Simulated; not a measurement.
# CsSi2: a trial structure relaxed, part 3 of 4

The task: take a trial cell of CsSi2 to zero force and stress.

DFT PBE, scalar-relativistic, plane waves, PAW. Earlier steps stand in the parts before.

### Step 6. Coarse relaxation (after the kick)

input.yaml reads:

```yaml
crystal:
  lattice:
    - [6.5220405338, -1.9667479501, 0.0]
    - [6.5220405338, 1.9667479501, 0.0]
    - [-6.2945921687, 0.0, 10.4564360461]
  atoms:
    - { symbol: Cs, position: [0.0492719865, 0.0492719865, 0.1590013629] }
    - { symbol: Cs, position: [0.052744772, 0.052744772, 0.6585302909] }
    - { symbol: Si, position: [0.2770217702, 0.2770217702, 0.531689325] }
    - { symbol: Si, position: [0.2729615994, 0.2729615994, 0.0323649267] }
    - { symbol: Si, position: [0.6740366708, 0.6740366708, 0.476155383] }
    - { symbol: Si, position: [0.6699757041, 0.6699757041, 0.9755920447] }
basis:
  ecutwfc: 420
kpoints:
  mp_grid: { grid: [6, 6, 2] }
hamiltonian:
  xc: pbe
scf:
  occupations: { method: gaussian, width: 0.1 }
  lower_state_search: "off"
output:
  forces: true
  stress: true
  eigenvalues: true
relax:
  adjacent_minimum: "off"
  f_tol: 0.04
  max_steps: 70
  cell: { stress_tol: 0.4 }
```

On the command line:

```sh
$ dft run input.yaml --threads 1 --pin off --max-ram 2048MiB --backend cpu --events-out ev --progress --plain --runs-dir out
```

What it wrote:

```text
Warning: RAYON_NUM_THREADS=1 ignored (pool sized by the plan → 1); use --threads N
Engine: dft, aarch64-unknown-linux-gnu
Pseudopotentials: kind: paw
Pseudopotential: Cs, paw, valence charge 9, recommended cutoff 420 eV (normal), Cs.paw
Pseudopotential: Si, paw, valence charge 4, recommended cutoff 420 eV (normal), Si.paw
Functional definition: PBE
  parameter kappa = 0.804
  parameter beta = 0.06672455060314922
  exchange = pbe_x(kappa = kappa, mu = beta*pi^2/3)
  correlation = pbe_c(beta = beta)
Crystal: 6 atoms, lattice volume = 268.254 Å³
Basis set: ecut = 420 eV, 5275 PW (Γ), exchange–correlation on 96×96×180 points (8 copies of the dense FFT grid, shifted against one another)
Bands: 23, of which v1, the nominal top of the filled ones, is band 17 counted from 1 (16 counted from 0)
Symmetry: 2 space group operations
Space group: Cm (ITA 8), of the structure as read, at distance tolerance 6.4e-5 Å
k-points: 26 of 72 (time reversal used)
Non-local potential: Cs, projectors of the file, l = 0: 3, l = 1: 2, l = 2: 2, l = 3: 2
Non-local potential: Si, projectors of the file, l = 0: 2, l = 1: 2, l = 2: 2
PAW form: soft (Blöchl's): semilocal exchange-correlation on the pseudo side does not see the compensation charge
PAW one-centre angular grid: Cs, 194 points (default); XC on 64 Gauss nodes
PAW one-centre angular grid: Si, 110 points (default); XC on 64 Gauss nodes
Initial density: superposition of atomic densities (neutral atoms: chi_scale 0, normalization atom), corrected by the library's trained network
Initial wavefunctions: pseudopotential atomic-orbital guess
Functional: x = pbe(κ = 0.804, μ = 0.2195149727645171), c = pbe(β = 0.06672455060314922)
SCF iter   1: F=—  HF=-13882.420569 eV  |F-HF|=—  |Δ(HF+E_count)|=         —  Δρ=3.68e-3  dr2=8.73e-2  ethr=1.77e-3  ⟨swp⟩=9.2  Hψ=3909  notcnv=0
preconditioner: auto → LDOS  [metal: Δε(μ)=0.019 eV  Ē_g=8.047 eV  σ=0.100 eV  W_gap=0.10  n_scr=34 (ndim 8)  ℏωp=12.4 eV  f_vac=0.121  D(μ)=3.98/eV (n_scr^D=14)  β→1.0]
SCF iter   2: F=—  HF=-13882.412349 eV  |F-HF|=—  |Δ(HF+E_count)|=   8.22e-3  Δρ=1.18e-3  dr2=4.74e-3  ethr=2.57e-4  ⟨swp⟩=2.7  Hψ=1230  notcnv=0  defer=25
SCF iter   3: F=—  HF=-13882.412367 eV  |F-HF|=—  |Δ(HF+E_count)|=   1.83e-5  Δρ=3.90e-4  dr2=7.38e-4  ethr=1.39e-5  ⟨swp⟩=2.0  Hψ=979  notcnv=0  defer=25
SCF iter   4: F=—  HF=-13882.412342 eV  |F-HF|=—  |Δ(HF+E_count)|=   2.54e-5  Δρ=1.23e-4  dr2=6.91e-5  ethr=2.17e-6  ⟨swp⟩=2.6  Hψ=1011  notcnv=0  defer=25
SCF iter   5: F=—  HF=-13882.412308 eV  |F-HF|=—  |Δ(HF+E_count)|=   3.39e-5  Δρ=3.38e-5  dr2=9.81e-6  ethr=2.03e-7  ⟨swp⟩=2.9  Hψ=1029  notcnv=0  defer=27
SCF iter   6: F=—  HF=-13882.412307 eV  |F-HF|=—  |Δ(HF+E_count)|=   1.04e-6  Δρ=9.13e-6  dr2=4.85e-7  ethr=2.89e-8  ⟨swp⟩=2.1  Hψ=922  notcnv=0  defer=27
SCF iter   7: F=-13882.412307 eV  HF=-13882.412307 eV  |F-HF|=3.70e-9  |Δ(HF+E_count)|=   6.68e-8  Δρ=2.01e-6  dr2=1.92e-8  ethr=2.94e-10  ⟨swp⟩=11.7  Hψ=3173  notcnv=0
SCF 1 converged in 7 iterations: F = -13882.412307 eV  dr2 = 1.92e-8
relax step   1: F+E_penalty+E_count = -13882.41230707 eV  Δ(F+E_penalty+E_count) = +0.000e0 eV  max|allowed force component| = 5.006e-2 eV/Å  Δτ_max = 0.0000 Å  P = +0.020 GPa  Ω = 268.254 Å³  (7 SCF iters, dr2 threshold 1.00e-7 eV, accepted)
Crystal: 6 atoms, lattice volume = 267.920 Å³
Basis set: ecut = 420 eV, 5279 PW (Γ), exchange–correlation on 96×96×180 points (8 copies of the dense FFT grid, shifted against one another)
Initial density: handed on by an earlier stage of this run
Initial wavefunctions: those handed on with the density
iter 1 solved again at ethr=5.16e-7 eV; its pass at ethr=3.10e-3 eV (dr2=1.75e-4 eV) is discarded
SCF iter   1: F=—  HF=-13882.413025 eV  |F-HF|=—  |Δ(HF+E_count)|=         —  Δρ=1.79e-4  dr2=1.63e-4  ethr=5.16e-7  ⟨swp⟩=2.0  Hψ=3531  notcnv=0
preconditioner: auto → LDOS  [metal: Δε(μ)=0.019 eV  Ē_g=8.058 eV  σ=0.100 eV  W_gap=0.11  n_scr=34 (ndim 8)  ℏωp=12.4 eV  f_vac=0.127  D(μ)=4.72/eV (n_scr^D=22)  β→1.0]
SCF iter   2: F=—  HF=-13882.412993 eV  |F-HF|=—  |Δ(HF+E_count)|=   3.20e-5  Δρ=5.51e-5  dr2=1.18e-5  ethr=4.79e-7  ⟨swp⟩=2.8  Hψ=1005  notcnv=0
SCF iter   3: F=—  HF=-13882.412953 eV  |F-HF|=—  |Δ(HF+E_count)|=   3.93e-5  Δρ=1.84e-5  dr2=2.53e-6  ethr=3.48e-8  ⟨swp⟩=2.0  Hψ=991  notcnv=0
SCF iter   4: F=—  HF=-13882.412953 eV  |F-HF|=—  |Δ(HF+E_count)|=   4.34e-7  Δρ=6.62e-6  dr2=2.65e-7  ethr=7.44e-9  ⟨swp⟩=2.8  Hψ=1097  notcnv=0
SCF iter   5: F=-13882.412953 eV  HF=-13882.412953 eV  |F-HF|=1.29e-8  |Δ(HF+E_count)|=   3.67e-8  Δρ=1.85e-6  dr2=2.75e-8  ethr=4.61e-10  ⟨swp⟩=6.0  Hψ=2674  notcnv=0
SCF 2 converged in 5 iterations: F = -13882.412953 eV  dr2 = 2.75e-8
relax step   2: F+E_penalty+E_count = -13882.41295274 eV  Δ(F+E_penalty+E_count) = -6.457e-4 eV  max|allowed force component| = 2.255e-2 eV/Å  Δτ_max = 0.0055 Å  P = +0.016 GPa  Ω = 267.920 Å³  energy of the carried Pulay correction = +1.287e-5 eV  (5 SCF iters, dr2 threshold 1.57e-7 eV, accepted)
Initial wavefunctions: pseudopotential atomic-orbital guess (no wavefunctions were taken with the density)
iter 1 solved again at ethr=2.53e-7 eV; its pass at ethr=3.10e-3 eV (dr2=8.62e-5 eV) is discarded
SCF iter   1: F=—  HF=-13882.412981 eV  |F-HF|=—  |Δ(HF+E_count)|=         —  Δρ=2.10e-6  dr2=2.92e-8  ethr=2.53e-7  ⟨swp⟩=3.4  Hψ=5592  notcnv=0
eigensolver tolerance schedule: the retry pair's looser diagonalisation over-reported the residual by 2952.10 of it (diagonalisation noise at 0.32 of the residual, at the tolerance the schedule requests for it); recorded, not acted on — ethr = c·dr2/N_el stays at c = 1.0e-1
preconditioner: auto → LDOS  [metal: Δε(μ)=0.016 eV  Ē_g=8.057 eV  σ=0.100 eV  W_gap=0.09  n_scr=34 (ndim 8)  ℏωp=12.4 eV  f_vac=0.127  D(μ)=4.78/eV (n_scr^D=22)  β→1.0]
SCF iter   2: F=—  HF=-13882.412939 eV  |F-HF|=—  |Δ(HF+E_count)|=   4.17e-5  Δρ=1.29e-6  dr2=6.46e-9  ethr=8.58e-11  ⟨swp⟩=3.2  Hψ=1303  notcnv=0
SCF iter   3: F=-13882.412939 eV  HF=-13882.412939 eV  |F-HF|=2.76e-10  |Δ(HF+E_count)|=  6.35e-10  Δρ=3.68e-7  dr2=1.08e-9  ethr=1.13e-11  ⟨swp⟩=8.7  Hψ=2871  notcnv=0
SCF 3 converged in 3 iterations: F = -13882.412939 eV  dr2 = 1.08e-9
relax step   3: F+E_penalty+E_count = -13882.41293947 eV  Δ(F+E_penalty+E_count) = +1.327e-5 eV  max|allowed force component| = 2.252e-2 eV/Å  Δτ_max = 0.0000 Å  P = +0.016 GPa  Ω = 267.920 Å³  stress off target by 4.76e-2 GPa  SCF on the basis re-selected at this cell (its energy is not comparable with the rows above)  (3 SCF iters)
basis re-selected at this cell: Δ(F+E_penalty+E_count) = +1.327e-5 eV, ΔP = -0.000 GPa vs the last step (what re-selecting the basis moved, of the pressure what is left beyond the Pulay correction that the steps carried, after the strain that the cell walked since its last selection, with what the two solves' SCF thresholds leave and, on support functions, any second-order correction that the steps lacked; it is no measure of the basis error at this ecutwfc). This SCF's stress stands 4.76e-2 GPa from its target on what of the cell is left free (relax.cell.stress_tol is 4.00e-1 GPa) and its largest allowed force component is 2.25e-2 eV/Å (relax.f_tol is 4.00e-2 eV/Å): within both
SCF converged after 3 iterations
Free energy (F): -13882.412939 eV
Harris-Foulkes:  -13882.412939 eV  (|F-HF|=2.76e-10)
Internal energy: -13882.389043 eV  (E = F + TS)
E sigma→0 (E₀):  -13882.400991 eV
Entropy (-TS):   -0.023896 eV (-3.983 meV/atom)
Fermi energy:    2.897994 eV
--- Per-component energies (eV) ---
  E_band       = -168.719517
  E_kinetic    = 437.622390
  E_local      = -950.822060  (includes V_loc(G=0)·N_el)
  E_nonlocal   = 165.116009
  E_hartree    = 331.423215
  E_xc         = -565.012305
  E_vxc        = -433.661040  (∫ρ·V_xc dr)
  E_paw        = -12183.029059  (= ΣΔE_a)
  E_vpaw       = -49.821149  (= ΣTr[D̂ρ^β])
  E_aug_tail   = 0.000024  (compensation charges beyond the density's cutoff)
  E_ewald      = -1117.687258
  E_smearing   = -0.023896  (= −TS)
  E_closure    = 0.000000  (closes the sum)
  Σ components = -13882.412939   (vs F -13882.412939, Δ=0.00e0)
--- Forces (eV/Å), atoms counted from 1 ---
  atom   1  Cs    -0.00309830    -0.00000000    -0.00232532
  atom   2  Cs    -0.00197327    -0.00000000     0.00053814
  atom   3  Si     0.01907633     0.00000000     0.00505195
  atom   4  Si     0.02251969     0.00000000     0.00463639
  atom   5  Si    -0.01865835     0.00000000    -0.00353988
  atom   6  Si    -0.01787817     0.00000000    -0.00437147
  max |Σ_I F_I| component: 1.21e-5 eV/Å
--- Stress (GPa, compression-positive) ---
        0.032951       0.000000       0.034086
        0.000000       0.047567       0.000000
        0.034086       0.000000      -0.031662
  P = ⅓ Tr σ = 0.0163 GPa (0.163 kbar)
--- Band table (eV; the first three rows and the last of 26) ---
  k-point 0: bands = ["-19.3747", "-19.3733", "-6.9869", "-6.6368", "-6.2813", "-6.2590", "-6.2238", "-5.8073", "-5.7057", "-5.7050", "-0.5550", "-0.5367", "0.8736", "1.0293", "1.0983", "1.1005", "2.9194", "3.5952", "4.4077", "4.5128", "4.9682", "5.5190", "6.0302"]
  k-point 1: bands = ["-19.3742", "-19.3739", "-6.8576", "-6.8546", "-6.2683", "-6.2670", "-5.9736", "-5.9732", "-5.7055", "-5.7052", "-0.5459", "-0.5443", "0.9093", "0.9108", "1.0983", "1.1006", "3.3623", "3.3769", "4.4522", "4.4557", "4.9870", "5.0189", "6.2597"]
  k-point 2: bands = ["-19.3459", "-19.3447", "-6.7984", "-6.5131", "-6.2302", "-6.1825", "-6.1624", "-6.0412", "-5.9409", "-5.6994", "-1.1338", "-1.1188", "0.5171", "0.5324", "1.1182", "1.2584", "3.1225", "3.5328", "4.8402", "4.9929", "5.7722", "6.0633", "6.2221"]
  k-point 25: bands = ["-19.3738", "-19.3735", "-7.0213", "-7.0152", "-6.2717", "-6.2687", "-5.7499", "-5.7423", "-5.7070", "-5.7067", "-0.7098", "-0.7034", "1.0045", "1.0130", "1.1182", "1.1201", "3.7510", "3.7560", "4.3833", "4.3856", "5.0386", "5.0462", "5.6131"]
--- Relaxed structure (2 steps of the walk, 2 accepted, 1 SCFs on fresh bases) ---
  F+E_penalty+E_count = -13882.41293947 eV   max|allowed force component| = 2.252e-2 eV/Å   (the final SCF, on the basis selected at the relaxed cell)
  cell:  # Å, volume = 267.9196 Å³
    - [6.526580737210461, -1.964574832219981, 0.005084494020850952]
    - [6.526580737210461, 1.964574832219981, 0.005084494020850952]
    - [-6.2908223427388466, 0.0, 10.442785709580106]
  atoms:
    - { symbol: Cs, position: [0.04915843017832741, 0.04915843017832741, 0.15885721475878198] }
    - { symbol: Cs, position: [0.052578624896519155, 0.052578624896519155, 0.6585124465805215] }
    - { symbol: Si, position: [0.2772714272942435, 0.2772714272942435, 0.5318585015340695] }
    - { symbol: Si, position: [0.27342656547390365, 0.27342656547390365, 0.032464921140950724] }
    - { symbol: Si, position: [0.6737082455384635, 0.6737082455384635, 0.47611834012899573] }
    - { symbol: Si, position: [0.6698692096185425, 0.6698692096185425, 0.9755219090566806] }
```

It took 41 s on 1 thread of Arm Neoverse V2, shared host; peak memory 0.54 GiB.

Relaxation path:

```csv
step,E - E(step 1) (eV/cell),largest force component (eV/Å),pressure (GPa),volume (Å³)
1,0.0000,0.0501,0.02,268.25
2,-0.0006,0.0225,0.02,267.92
3,-0.0006,0.0225,0.02,267.92
```

Step 1 is the start. Step 3 repeats the geometry before it on a plane-wave basis chosen anew for that cell, so its energy need not be comparable with the rows above.

Lengths and angles in the start's conventional setting:

|  | before | after | change |
| --- | --- | --- | --- |
| a (Å) | 13.044 | 13.053 | +0.1 % |
| b (Å) | 3.933 | 3.929 | -0.1 % |
| c (Å) | 12.205 | 12.191 | -0.1 % |
| β (°) | 121.05 | 121.02 | 0.0 % |
| volume (Å³/atom) | 44.71 | 44.65 | -0.1 % |
| shortest distance (Å) | 2.279 | 2.281 | +0.1 % |
| space group (0.01 Å) | Cm | Cm | same |

Forces and stress were held to the start's 2 operations: a distortion of lower symmetry was not tested.

[end of part 3 of 4]
